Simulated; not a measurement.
# TiAs: the cost of one run

Program: an electronic-structure code. Level of theory: DFT PBE, scalar-relativistic, plane waves, PAW. These are calculated values, not measurements.

## Step 1: Starting point

The structure is tetragonal, space group I4mm (No. 107). The conventional cell has a = 3.733 Å, b = 3.733 Å, c = 6.039 Å, α = 90.00°, β = 90.00°, γ = 90.00°. Ge (site symmetry 4mm) is surrounded by 5 As at 2.53 to 2.68 Å. As (site symmetry 4mm) is surrounded by 5 Ge at 2.53 to 2.68 Å.

Coordinates:

```xyz
2
Lattice="-1.8664 1.8664 3.0197 1.8664 -1.8664 3.0197 1.8664 1.8664 -3.0197" Properties=species:S:1:pos:R:3 pbc="T T T"
Ge    0.0000    0.0000   -0.0138
As    0.0000    0.0000    2.5142
```

This cell was relaxed beforehand with the same method: volume 21.04 Å³/atom, gap on the mesh none (metal).

## Step 2: Swap Ge → Ti

TiAs starts from the relaxed positions of GeAs, with all lengths scaled by 1.109, a guess from tabulated radii.

## Step 3: Probe: one point at the start (TiAs)

Input file input.yaml:

```yaml
crystal:
  lattice:
    - [-2.0703050737, 2.0703050737, 3.3497121955]
    - [2.0703050737, -2.0703050737, 3.3497121955]
    - [2.0703050737, 2.0703050737, -3.3497121955]
  atoms:
    - { symbol: Ti, position: [-0.0022875656, -0.0022875656, 0.0] }
    - { symbol: As, position: [0.4162875656, 0.4162875656, 0.0] }
basis:
  ecutwfc: 420
kpoints:
  mp_grid: { grid: [6, 6, 6] }
hamiltonian:
  xc: pbe
scf:
  occupations: { method: gaussian, width: 0.1 }
output:
  forces: true
  stress: true
  eigenvalues: true
```

**Question.** How long does this run take on 1 thread of an x86-64 CPU, shared host, and how much memory does it need?

About 1.7 s, with a peak of 0.4 GiB.
